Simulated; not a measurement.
# C2N: from a guess to a relaxed structure, part 3 of 3

The task: take a trial cell of C2N to zero force and stress.

DFT PBE, scalar-relativistic, plane waves, PAW. Earlier steps stand in the parts before.

## (5) Spin check on a coarse mesh

input.yaml

```yaml
crystal:
  lattice:
    - [0.0, 2.3164483295, 2.3164483295]
    - [2.3164483295, 0.0, 2.3164483295]
    - [2.3164483295, 2.3164483295, 0.0]
  atoms:
    - { symbol: C, position: [0.25, 0.25, 0.25], spin: 1.0 }
    - { symbol: C, position: [0.75, 0.75, 0.75], spin: 1.0 }
    - { symbol: "N", position: [0.0, 0.0, 0.0], spin: 1.0 }
basis:
  ecutwfc: 420
kpoints:
  mp_grid: { grid: [6, 6, 6] }
hamiltonian:
  xc: pbe
scf:
  occupations: { method: gaussian, width: 0.1 }
  lower_state_search: "off"
output:
  forces: true
  stress: true
  eigenvalues: true
  populations: true
magnetization:
  spin_polarized: true
```

Command:

```
$ dft run input.yaml --threads 1 --pin off --max-ram 2560MiB --backend cpu --events-out ev --progress --plain --runs-dir out
```

The log of the run, shortened:

```text
[...]
SCF converged after 17 iterations
Magnetization: -0.0000 μB (6.5000 up, 6.5000 down)
Absolute magnetization: 0.0000 μB (∫|ρ↑−ρ↓|, with the PAW one-centre terms)
Spin contamination: 0.0000 ħ² per cell (⟨S²⟩ above its minimum at these occupations)
Per-site moments (μB) at R_I (Å): [(-6.422570664139526e-7, 0.8275175287091733), (-6.42257066445916e-7, 0.8275175287091733), (-6.808587205208055e-7, 0.8275175287091733)]
[...]
       -0.000000      -0.000000      -0.000188
  P = ⅓ Tr σ = -0.0002 GPa (-0.002 kbar)
--- Band table (eV; the first three rows and the last of 32) ---
  k-point 0 ↑: bands = ["-10.9584", "2.5389", "4.5488", "4.7276", "4.7276", "4.7276", "6.3579", "6.3579", "6.3579", "12.8091", "12.8091", "12.8091"]
[...]
--- Löwdin populations: 3 sites ---
  site symbol       q [e]    m [muB]
     0      C      3.9633    -0.0000
     1      C      3.9633    -0.0000
     2      N      5.0198    -0.0000
  spilling = 0.004127 (of n_electrons = 13.000000)
```

It took 3.7 s on 1 thread of Intel Xeon at 2.50GHz (Skylake/Cascade Lake), shared host; peak memory 0.28 GiB.

Per atom:

```csv
atom,Löwdin electrons
C1,3.96
C2,3.96
N3,5.02
```

The same cell is solved with trial moments on C and N. The largest site moment that stays is 0.00 μB and the cell's total 0.00 μB. The workflow keeps spin only above 0.25 μB on a site, so the next run goes without spin.

## (6) Relaxation on the finer mesh

The end of the coarse run is made exact in the group found at a tolerance of 0.06 Å and reduced to its primitive cell.

input.yaml

```yaml
crystal:
  lattice:
    - [0.0, 2.3164483295, 2.3164483295]
    - [2.3164483295, 0.0, 2.3164483295]
    - [2.3164483295, 2.3164483295, 0.0]
  atoms:
    - { symbol: C, position: [0.25, 0.25, 0.25] }
    - { symbol: C, position: [0.75, 0.75, 0.75] }
    - { symbol: "N", position: [0.0, 0.0, 0.0] }
basis:
  ecutwfc: 420
kpoints:
  mp_grid: { grid: [18, 18, 18] }
hamiltonian:
  xc: pbe
scf:
  occupations: { method: gaussian, width: 0.1 }
output:
  forces: true
  stress: true
  eigenvalues: true
relax:
  adjacent_minimum: "off"
  f_tol: 0.01
  max_steps: 80
  cell: { stress_tol: 0.05 }
```

Command:

```
$ dft run input.yaml --threads 1 --pin off --max-ram 2560MiB --backend cpu --events-out ev --progress --plain --runs-dir out
```

The log of the run:

```text
Warning: RAYON_NUM_THREADS=1 ignored (pool sized by the plan → 1); use --threads N
[... 9 set-up lines as earlier in the session ...]
Crystal: 3 atoms, lattice volume = 24.860 Å³
Basis set: ecut = 420 eV, 531 PW (Γ), exchange–correlation on 48×48×48 points (8 copies of the dense FFT grid, shifted against one another)
Bands: 11, of which v1, the nominal top of the filled ones, is band 7 counted from 1 (6 counted from 0)
[... 1 set-up line as earlier in the session ...]
Space group: Fm-3m (ITA 225), of the structure as read, at distance tolerance 2.9e-5 Å
k-points: 195 of 5832
[... 8 set-up lines as earlier in the session ...]
SCF iter   1: F=—  HF=-873.057591 eV  |F-HF|=—  |Δ(HF+E_count)|=         —  Δρ=1.23e-2  dr2=4.20e-2  ethr=1.77e-3  ⟨swp⟩=4.4  Hψ=11803  notcnv=0
preconditioner: auto → none  [metal: Δε(μ)=0.008 eV  Ē_g=10.442 eV  σ=0.100 eV  W_gap=0.05  n_scr=8 (ndim 8)  ℏωp=26.9 eV  f_vac=0.000  D(μ)=1.41/eV (n_scr^D=14)  sad-step TF]
SCF iter   2: F=—  HF=-873.052683 eV  |F-HF|=—  |Δ(HF+E_count)|=   4.91e-3  Δρ=7.72e-3  dr2=1.73e-2  ethr=3.23e-4  ⟨swp⟩=1.0  Hψ=3705  notcnv=0
SCF iter   3: F=—  HF=-873.049949 eV  |F-HF|=—  |Δ(HF+E_count)|=   2.73e-3  Δρ=7.19e-4  dr2=1.31e-4  ethr=1.33e-4  ⟨swp⟩=2.1  Hψ=2665  notcnv=0
SCF iter   4: F=—  HF=-873.049944 eV  |F-HF|=—  |Δ(HF+E_count)|=   4.32e-6  Δρ=1.04e-4  dr2=1.42e-6  ethr=1.01e-6  ⟨swp⟩=2.3  Hψ=2957  notcnv=0
SCF iter   5: F=—  HF=-873.049936 eV  |F-HF|=—  |Δ(HF+E_count)|=   8.19e-6  Δρ=1.33e-5  dr2=4.30e-8  ethr=1.09e-8  ⟨swp⟩=2.2  Hψ=3314  notcnv=0  defer=7
SCF iter   6: F=-873.049936 eV  HF=-873.049936 eV  |F-HF|=1.78e-10  |Δ(HF+E_count)|=   2.59e-9  Δρ=9.44e-7  dr2=1.14e-10  ethr=3.31e-10  ⟨swp⟩=2.7  Hψ=7359  notcnv=0
SCF 1 converged in 6 iterations: F = -873.049936 eV  dr2 = 1.14e-10
relax step   1: F+E_penalty+E_count = -873.04993605 eV  Δ(F+E_penalty+E_count) = +0.000e0 eV  max|allowed force component| = 3.701e-17 eV/Å  Δτ_max = 0.0000 Å  P = -0.209 GPa  Ω = 24.860 Å³  (6 SCF iters, dr2 threshold 1.00e-7 eV, accepted)
Crystal: 3 atoms, lattice volume = 24.839 Å³
[... 2 set-up lines as earlier in the session ...]
iter 1 solved again at ethr=1.18e-8 eV; its pass at ethr=3.10e-3 eV (dr2=1.53e-6 eV) is discarded
SCF iter   1: F=—  HF=-873.050040 eV  |F-HF|=—  |Δ(HF+E_count)|=         —  Δρ=7.34e-5  dr2=1.46e-6  ethr=1.18e-8  ⟨swp⟩=1.2  Hψ=13241  notcnv=0
preconditioner: auto → none  [metal: Δε(μ)=0.004 eV  Ē_g=10.468 eV  σ=0.100 eV  W_gap=0.02  n_scr=8 (ndim 8)  ℏωp=26.9 eV  f_vac=0.000  D(μ)=1.39/eV (n_scr^D=14)]
SCF iter   2: F=—  HF=-873.050030 eV  |F-HF|=—  |Δ(HF+E_count)|=   9.96e-6  Δρ=3.35e-5  dr2=3.14e-7  ethr=1.13e-8  ⟨swp⟩=1.0  Hψ=2145  notcnv=0
iter 3 did not close the SCF: its close was put off for the readings that it lacked (scf_convergence_deferred on its scf_iter line)
SCF iter   3: F=-873.050030 eV  HF=-873.050030 eV  |F-HF|=1.33e-10  |Δ(HF+E_count)|=   4.30e-8  Δρ=2.38e-6  dr2=9.28e-10  ethr=2.41e-9  ⟨swp⟩=2.3  Hψ=3101  notcnv=0
iter 4 did not close the SCF: its close was put off for the readings that it lacked (scf_convergence_deferred on its scf_iter line)
SCF iter   4: F=-873.050030 eV  HF=-873.050030 eV  |F-HF|=1.36e-12  |Δ(HF+E_count)|=  4.57e-10  Δρ=2.44e-7  dr2=8.59e-12  ethr=7.14e-12  ⟨swp⟩=2.6  Hψ=3426  notcnv=0
iter 5 did not close the SCF: its close was put off for the readings that it lacked (scf_convergence_deferred on its scf_iter line)
SCF iter   5: F=-873.050030 eV  HF=-873.050030 eV  |F-HF|=1.14e-13  |Δ(HF+E_count)|=  3.52e-12  Δρ=2.33e-8  dr2=8.19e-14  ethr=1.00e-12  ⟨swp⟩=1.0  Hψ=2145  notcnv=0
iter 6 did not close the SCF: its close was put off for the readings that it lacked (scf_convergence_deferred on its scf_iter line)
SCF iter   6: F=-873.050030 eV  HF=-873.050030 eV  |F-HF|=0.00e0  |Δ(HF+E_count)|=  1.14e-13  Δρ=3.94e-9  dr2=1.72e-15  ethr=1.00e-12  ⟨swp⟩=1.0  Hψ=2145  notcnv=0
SCF iter   7: F=-873.050030 eV  HF=-873.050030 eV  |F-HF|=0.00e0  |Δ(HF+E_count)|=    0.00e0  Δρ=7.43e-10  dr2=8.38e-17  ethr=1.00e-12  ⟨swp⟩=1.0  Hψ=5070  notcnv=0
SCF 2 converged in 7 iterations: F = -873.050030 eV  dr2 = 8.38e-17
relax step   2: F+E_penalty+E_count = -873.05002986 eV  Δ(F+E_penalty+E_count) = -9.381e-5 eV  max|allowed force component| = 9.375e-16 eV/Å  Δτ_max = 0.0000 Å  P = -0.095 GPa  Ω = 24.839 Å³  energy of the carried Pulay correction = +7.378e-5 eV  (7 SCF iters, dr2 threshold 1.09e-7 eV, accepted)
Crystal: 3 atoms, lattice volume = 24.821 Å³
iter 1 solved again at ethr=8.17e-9 eV; its pass at ethr=3.10e-3 eV (dr2=1.06e-6 eV) is discarded
SCF iter   1: F=—  HF=-873.050107 eV  |F-HF|=—  |Δ(HF+E_count)|=         —  Δρ=6.11e-5  dr2=1.02e-6  ethr=8.17e-9  ⟨swp⟩=1.2  Hψ=13243  notcnv=0
preconditioner: auto → none  [metal: Δε(μ)=0.003 eV  Ē_g=10.473 eV  σ=0.100 eV  W_gap=0.02  n_scr=8 (ndim 8)  ℏωp=26.9 eV  f_vac=0.000  D(μ)=1.39/eV (n_scr^D=14)]
SCF iter   2: F=—  HF=-873.050097 eV  |F-HF|=—  |Δ(HF+E_count)|=   9.94e-6  Δρ=2.80e-5  dr2=2.18e-7  ethr=7.82e-9  ⟨swp⟩=1.0  Hψ=2145  notcnv=0
iter 3 did not close the SCF: its close was put off for the readings that it lacked (scf_convergence_deferred on its scf_iter line)
SCF iter   3: F=-873.050097 eV  HF=-873.050097 eV  |F-HF|=9.75e-11  |Δ(HF+E_count)|=   3.03e-8  Δρ=1.95e-6  dr2=6.16e-10  ethr=1.68e-9  ⟨swp⟩=2.3  Hψ=3104  notcnv=0
iter 4 did not close the SCF: its close was put off for the readings that it lacked (scf_convergence_deferred on its scf_iter line)
SCF iter   4: F=-873.050097 eV  HF=-873.050097 eV  |F-HF|=0.00e0  |Δ(HF+E_count)|=  3.12e-10  Δρ=2.01e-7  dr2=5.20e-12  ethr=4.74e-12  ⟨swp⟩=2.6  Hψ=3427  notcnv=0
iter 5 did not close the SCF: its close was put off for the readings that it lacked (scf_convergence_deferred on its scf_iter line)
SCF iter   5: F=-873.050097 eV  HF=-873.050097 eV  |F-HF|=1.14e-13  |Δ(HF+E_count)|=  2.61e-12  Δρ=1.67e-8  dr2=3.95e-14  ethr=1.00e-12  ⟨swp⟩=1.0  Hψ=2145  notcnv=0
iter 6 did not close the SCF: its close was put off for the readings that it lacked (scf_convergence_deferred on its scf_iter line)
SCF iter   6: F=-873.050097 eV  HF=-873.050097 eV  |F-HF|=2.27e-13  |Δ(HF+E_count)|=  1.14e-13  Δρ=3.26e-9  dr2=1.43e-15  ethr=1.00e-12  ⟨swp⟩=1.0  Hψ=2145  notcnv=0
SCF iter   7: F=-873.050097 eV  HF=-873.050097 eV  |F-HF|=2.27e-13  |Δ(HF+E_count)|=  2.27e-13  Δρ=5.85e-10  dr2=3.11e-17  ethr=1.00e-12  ⟨swp⟩=1.0  Hψ=5070  notcnv=0
SCF 3 converged in 7 iterations: F = -873.050097 eV  dr2 = 3.11e-17
relax step   3: F+E_penalty+E_count = -873.05009685 eV  Δ(F+E_penalty+E_count) = -6.699e-5 eV  max|allowed force component| = 7.895e-16 eV/Å  Δτ_max = 0.0000 Å  P = +0.000 GPa  Ω = 24.821 Å³  energy of the carried Pulay correction = +1.355e-4 eV  (7 SCF iters, dr2 threshold 2.27e-8 eV, accepted)
[... 1 set-up line as earlier in the session ...]
iter 1 solved again at ethr=8.52e-8 eV; its pass at ethr=3.10e-3 eV (dr2=1.11e-5 eV) is discarded
SCF iter   1: F=—  HF=-873.049954 eV  |F-HF|=—  |Δ(HF+E_count)|=         —  Δρ=8.31e-6  dr2=2.35e-9  ethr=8.52e-8  ⟨swp⟩=2.7  Hψ=17225  notcnv=0
eigensolver tolerance schedule: the retry pair's looser diagonalisation over-reported the residual by 4707.53 of it (diagonalisation noise at 0.15 of the residual, at the tolerance the schedule requests for it); recorded, not acted on — ethr = c·dr2/N_el stays at c = 1.0e-1
SCF iter   2: F=—  HF=-873.049943 eV  |F-HF|=—  |Δ(HF+E_count)|=   1.06e-5  Δρ=4.04e-6  dr2=5.01e-10  ethr=1.81e-11  ⟨swp⟩=2.5  Hψ=3710  notcnv=0
iter 3 did not close the SCF: its close was put off for the readings that it lacked (scf_convergence_deferred on its scf_iter line)
SCF iter   3: F=-873.049943 eV  HF=-873.049943 eV  |F-HF|=6.03e-12  |Δ(HF+E_count)|=   2.25e-9  Δρ=4.65e-7  dr2=2.05e-11  ethr=3.85e-12  ⟨swp⟩=2.0  Hψ=3445  notcnv=0
iter 4 did not close the SCF: its close was put off for the readings that it lacked (scf_convergence_deferred on its scf_iter line)
SCF iter   4: F=-873.049943 eV  HF=-873.049943 eV  |F-HF|=9.09e-13  |Δ(HF+E_count)|=  1.06e-11  Δρ=1.01e-7  dr2=5.19e-13  ethr=1.00e-12  ⟨swp⟩=1.0  Hψ=2145  notcnv=0
iter 5 did not close the SCF: its close was put off for the readings that it lacked (scf_convergence_deferred on its scf_iter line)
SCF iter   5: F=-873.049943 eV  HF=-873.049943 eV  |F-HF|=0.00e0  |Δ(HF+E_count)|=  1.14e-12  Δρ=1.60e-8  dr2=2.82e-14  ethr=1.00e-12  ⟨swp⟩=1.0  Hψ=2145  notcnv=0
iter 6 did not close the SCF: its close was put off for the readings that it lacked (scf_convergence_deferred on its scf_iter line)
SCF iter   6: F=-873.049943 eV  HF=-873.049943 eV  |F-HF|=0.00e0  |Δ(HF+E_count)|=  2.27e-13  Δρ=2.89e-9  dr2=7.61e-16  ethr=1.00e-12  ⟨swp⟩=1.0  Hψ=2145  notcnv=0
SCF iter   7: F=-873.049943 eV  HF=-873.049943 eV  |F-HF|=0.00e0  |Δ(HF+E_count)|=  2.27e-13  Δρ=6.43e-10  dr2=9.30e-17  ethr=1.00e-12  ⟨swp⟩=2.0  Hψ=5955  notcnv=0
SCF 4 converged in 7 iterations: F = -873.049943 eV  dr2 = 9.30e-17
relax step   4: F+E_penalty+E_count = -873.04994305 eV  Δ(F+E_penalty+E_count) = +1.538e-4 eV  max|allowed force component| = 8.820e-16 eV/Å  Δτ_max = 0.0000 Å  P = -0.007 GPa  Ω = 24.821 Å³  stress off target by 7.42e-3 GPa  SCF on the basis re-selected at this cell (its energy is not comparable with the rows above)  (7 SCF iters)
basis re-selected at this cell: Δ(F+E_penalty+E_count) = +1.538e-4 eV, ΔP = -0.007 GPa vs the last step (what re-selecting the basis moved, of the pressure what is left beyond the Pulay correction that the steps carried, after the strain that the cell walked since its last selection, with what the two solves' SCF thresholds leave and, on support functions, any second-order correction that the steps lacked; it is no measure of the basis error at this ecutwfc). This SCF's stress stands 7.42e-3 GPa from its target on what of the cell is left free (relax.cell.stress_tol is 5.00e-2 GPa) and its largest allowed force component is 8.82e-16 eV/Å (relax.f_tol is 1.00e-2 eV/Å): within both
SCF converged after 7 iterations
Free energy (F): -873.049943 eV
Harris-Foulkes:  -873.049943 eV  (|F-HF|=0.00e0)
Internal energy: -873.042968 eV  (E = F + TS)
E sigma→0 (E₀):  -873.046456 eV
Entropy (-TS):   -0.006975 eV (-2.325 meV/atom)
Fermi energy:    8.658282 eV
--- Per-component energies (eV) ---
  E_band       = 10.615328
  E_kinetic    = 273.860652
  E_local      = -288.746017  (includes V_loc(G=0)·N_el)
  E_nonlocal   = 105.358110
  E_hartree    = 65.723999
  E_xc         = -149.726113
  E_vxc        = -186.852763  (∫ρ·V_xc dr)
  E_paw        = -319.194236  (= ΣΔE_a)
  E_vpaw       = -24.452725  (= ΣTr[D̂ρ^β])
  E_aug_tail   = 0.000072  (compensation charges beyond the density's cutoff)
  E_ewald      = -560.319436
  E_smearing   = -0.006975  (= −TS)
  E_closure    = 0.000000  (closes the sum)
  Σ components = -873.049943   (vs F -873.049943, Δ=0.00e0)
--- Forces (eV/Å), atoms counted from 1 ---
  atom   1  C      0.00000000     0.00000000     0.00000000
  atom   2  C     -0.00000000    -0.00000000    -0.00000000
  atom   3  N     -0.00000000     0.00000000    -0.00000000
  max |Σ_I F_I| component: 1.85e-16 eV/Å
--- Stress (GPa, compression-positive) ---
       -0.007416      -0.000000      -0.000000
       -0.000000      -0.007416      -0.000000
       -0.000000      -0.000000      -0.007416
  P = ⅓ Tr σ = -0.0074 GPa (-0.074 kbar)
--- Band table (eV; the first three rows and the last of 195) ---
  k-point 0: bands = ["-10.9554", "2.5681", "4.5841", "4.7405", "4.7405", "4.7405", "6.3762", "6.3762", "6.3762", "12.8388", "12.8388"]
  k-point 1: bands = ["-10.9097", "2.2744", "4.1362", "4.6257", "4.6257", "4.9010", "6.5077", "6.5077", "6.9801", "12.7932", "12.7932"]
  k-point 2: bands = ["-10.7735", "1.5170", "3.4317", "4.3651", "4.3651", "5.3787", "6.8086", "6.8086", "8.0091", "12.6796", "12.6796"]
  k-point 194: bands = ["-7.4061", "-3.2798", "-2.6863", "0.2550", "6.0040", "7.3491", "7.9649", "10.6184", "12.7279", "12.7673", "13.0194"]
--- Relaxed structure (3 steps of the walk, 3 accepted, 1 SCFs on fresh bases) ---
  F+E_penalty+E_count = -873.04994305 eV   max|allowed force component| = 8.820e-16 eV/Å   (the final SCF, on the basis selected at the relaxed cell)
  cell:  # Å, volume = 24.8211 Å³
    - [-5.732293537007533e-35, 2.3152445954785574, 2.3152445954785574]
    - [2.3152445954785574, -1.6305190505265886e-33, 2.3152445954785574]
    - [2.3152445954785574, 2.3152445954785574, -6.687675793175461e-34]
  atoms:
    - { symbol: C, position: [0.24999999999999997, 0.24999999999999997, 0.24999999999999997] }
    - { symbol: C, position: [0.75, 0.75, 0.75] }
    - { symbol: N, position: [4.618972357764961e-35, -4.093564252069192e-34, 3.5392875691373978e-34] }
```

Run time: 31 s. Hardware: 1 thread of Intel Xeon at 2.50GHz (Skylake/Cascade Lake), shared host; peak memory 0.37 GiB.

The steps of the relaxation:

```csv
step,energy from step 1 (eV/cell),largest force component (eV/Å),pressure (GPa),volume (Å³)
1,0.0000,0.0000,-0.21,24.86
2,-0.0001,0.0000,-0.10,24.84
3,-0.0002,0.0000,0.00,24.82
4,0.0000,0.0000,-0.01,24.82
```

Step 1 is the start. Step 4 repeats the geometry before it on a plane-wave basis chosen anew for that cell, so its energy need not be comparable with the rows above.

Lengths and angles in the start's conventional setting:

|  | before | after | change |
| --- | --- | --- | --- |
| a (Å) | 4.633 | 4.630 | -0.1 % |
| b (Å) | 4.633 | 4.630 | -0.1 % |
| c (Å) | 4.633 | 4.630 | -0.1 % |
| volume (Å³/atom) | 8.29 | 8.27 | -0.2 % |
| shortest distance (Å) | 2.006 | 2.005 | -0.1 % |
| space group (0.01 Å) | Fm-3m | Fm-3m | same |

The run keeps the 48 symmetry operations of the start, so it could not have lowered the symmetry.

## (7) Changed: ecutwfc 29.4 Ry

Edit input.yaml of step 6 so:

```diff
@@ -10,3 +10,3 @@
 basis:
-  ecutwfc: 420
+  ecutwfc: "29.4 Ry"
 kpoints:
@@ -19,4 +19,4 @@
   forces: true
+  eigenvalues: true
   stress: true
-  eigenvalues: true
 relax:
```

Command:

```
$ dft run input.yaml --threads 1 --pin off --max-ram 2560MiB --backend cpu --events-out ev --progress --plain --runs-dir out
```

The log of the run, shortened:

```text
Warning: basis.ecutwfc = 400.00737781602356 eV is below the records' recommended 420 eV, and the density's cutoff is lower with it unless basis.ecutrho_ratio is high enough to keep the records' density cutoff: compare with a run at a higher cutoff
Warning: RAYON_NUM_THREADS=1 ignored (pool sized by the plan → 1); use --threads N
[...]
[... 4 set-up lines as earlier in the session ...]
[...]
--- Relaxed structure (3 steps of the walk, 3 accepted, 1 SCFs on fresh bases) ---
  F+E_penalty+E_count = -873.04040011 eV   max|allowed force component| = 7.710e-16 eV/Å   (the final SCF, on the basis selected at the relaxed cell)
  cell:  # Å, volume = 24.8349 Å³
    - [8.662132455922502e-34, 2.3156751748340243, 2.3156751748340243]
    - [2.3156751748340243, 1.0190744065791178e-33, 2.3156751748340243]
    - [2.3156751748340243, 2.3156751748340243, 5.6049092361851485e-34]
  atoms:
    - { symbol: C, position: [0.25, 0.25, 0.25] }
    - { symbol: C, position: [0.75, 0.75, 0.75] }
    - { symbol: N, position: [2.1074061382302612e-35, -2.3123730366060815e-34, 2.699211971568897e-34] }
```

It took 31 s on 1 thread of Intel Xeon at 2.50GHz (Skylake/Cascade Lake), shared host; peak memory 0.37 GiB.

| run | ending | energy change | pressure (GPa) | gap (eV) | force (eV/Å) | cycles | time |
| --- | --- | --- | --- | --- | --- | --- | --- |
| step 6 | converged | 0 | 0.0 | 0.00 | 0.00 | - | 31 s |
| variant | converged | +3.2 meV/atom | 0.0 | 0.00 | 0.00 | - | 31 s |

Changing the cutoff moves the energy by +3.2 meV/atom. The lower cutoff gives the higher energy: the smaller basis describes the state less well. The log warns that the cutoff is under what these potentials recommend, so the shift is basis error. These settings are too coarse to quote as the system's properties.

## (8) Outcome

The summary covers parts 1 to 3. Changes of volume or cell count from the first structure of part 1.

```
                                                              quantity                                                                      value
                                symmetry at the end (tolerance 0.05 Å)                                                space group Fm-3m (No. 225)
                                                     conventional cell  a = 4.630 Å, b = 4.630 Å, c = 4.630 Å, α = 90.00°, β = 90.00°, γ = 90.00°
                                                                volume                                                               8.27 Å³/atom
energy over the elements (uncorrected; H, N, O, F and Cl as molecules)                                                              +4.29 eV/atom
                                                       gap on the mesh                                                               none (metal)
```

The space group Fm-3m (No. 225) is kept, and the volume per atom shrinks by 28.8 % from the first guess. With a positive formation energy it can't be a ground state. No finished test with a distortion of lower symmetry is shown, so the end may be a saddle point. A spin-polarised run here lost its starting moments, which speaks against magnetism, though one start doesn't rule it out. Other magnetic orders were not searched.
